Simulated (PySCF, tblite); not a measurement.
# C₇H₁₃PSe: geometry, infrared bands and NMR shifts

What infrared bands and NMR shifts should C₇H₁₃PSe (`CC#C[P@@](C)(=[Se])C(C)C`) show?

The runs use tblite 0.8.0 and PySCF 2.14.0, with density-fitted response routines of our own; the level of theory stands in each step. All values are computed, except where a source is named. Atoms count from 0, in the outputs and in this text.

## 1. The starting structure

22 atoms, charge 0, multiplicity 1; geometry from: force field or distance geometry start.

Bonds of the start (Å): C0–C1 1.48, C1–C2 1.21, C2–P3 1.76, P3–C4 1.80, P3–Se5 2.27, P3–C6 1.78, C6–C7 1.53, C6–C8 1.48, C0–H9 1.12, C0–H10 1.10, C0–H11 1.09, C4–H12 1.10, C4–H13 1.10, C4–H14 1.10, C6–H15 1.13, C7–H16 1.12, C7–H17 1.13, C7–H18 1.10, C8–H19 1.13, C8–H20 1.13, C8–H21 1.09.

## 2. Relaxing the molecule with GFN2-xTB

What the job is given:

```
{"job": {"kind": "relax", "xc": "GFN2-xTB", "basis": "xTB"}, "charge": 0, "multiplicity": 1}
C      3.768800     1.439900    -0.640300
C      2.517600     0.734800    -0.277200
C      1.520800     0.121600     0.044000
P      0.053000    -0.747300     0.492000
C     -0.183000    -2.240200    -0.492900
Se     0.327100    -1.247800     2.691000
C     -1.377300     0.308300     0.529500
C     -2.559800    -0.568500     0.124700
C     -1.347200     1.481300    -0.376400
H      4.619600     1.034000    -0.032200
H      4.025900     1.263700    -1.690400
H      3.650900     2.486400    -0.342100
H      0.809800    -2.577300    -0.835700
H     -0.672400    -2.989200     0.149900
H     -0.882700    -2.006000    -1.311900
H     -1.594400     0.576000     1.610900
H     -2.489600    -0.762700    -0.978900
H     -2.369900    -1.584300     0.585000
H     -3.523500    -0.160800     0.448100
H     -2.427300     1.699600    -0.622700
H     -1.022300     2.414400     0.168100
H     -0.854600     1.343600    -1.343800
```

On the command line:

```console
$ OMP_NUM_THREADS=1 python probes_run.py task.json out
```

This one command runs all jobs of the session in turn.

**Question.** This job is followed by: GFN2-xTB harmonic vibrations, gas phase; GIAO PBE0/pcSseg-1 NMR shielding, non-relativistic, gas phase. Predict these results of the whole session: strongest single infrared mode (GFN2-xTB); zero-point energy (GFN2-xTB); 13C shifts against TMS (PBE0/pcSseg-1); 1H shifts against TMS (PBE0/pcSseg-1, means over atoms taken as alike); 31P shifts against H3PO4 (PBE0/pcSseg-1); 77Se shifts against Me2Se (PBE0/pcSseg-1).

As calculated:

```
                                                              quantity                                         value
                             strongest single infrared mode (GFN2-xTB)                         2304 cm⁻¹, 188 km/mol
                                          zero-point energy (GFN2-xTB)                                111.3 kcal/mol
                                13C shifts against TMS (PBE0/pcSseg-1)  115.1, 82.7, 42.8, 21.8, 19.9, 15.5, 6.0 ppm
1H shifts against TMS (PBE0/pcSseg-1, means over atoms taken as alike)              2.21, 1.91, 1.60, 1.35, 1.33 ppm
                              31P shifts against H3PO4 (PBE0/pcSseg-1)                                      28.4 ppm
                             77Se shifts against Me2Se (PBE0/pcSseg-1)                                      -280 ppm
```

Over 153 steps the energy fell by 1.178 eV; of the close pairs, P3–Se5 changed most, 2.272 to 2.095 Å. All 60 modes are real, so the xTB geometry is a minimum. The strongest single mode, at 2304 cm⁻¹, moves mainly C1 and C2. GFN2-xTB is a fitted tight-binding method: band positions and strengths are rough. Its intensities can rank the bands wrongly. At PBE0/pcSseg-1: The widest tensor belongs to Se5: span 371 ppm, with a paramagnetic part of -962 ppm. Spin-orbit coupling is left out, which matters for shieldings and couplings at and beside the heavy atoms.

One of the runs behind this, the PBE0/pcSseg-1 NMR shielding run (22 atoms in its input), took 2.9 min on one thread (processor not recorded).
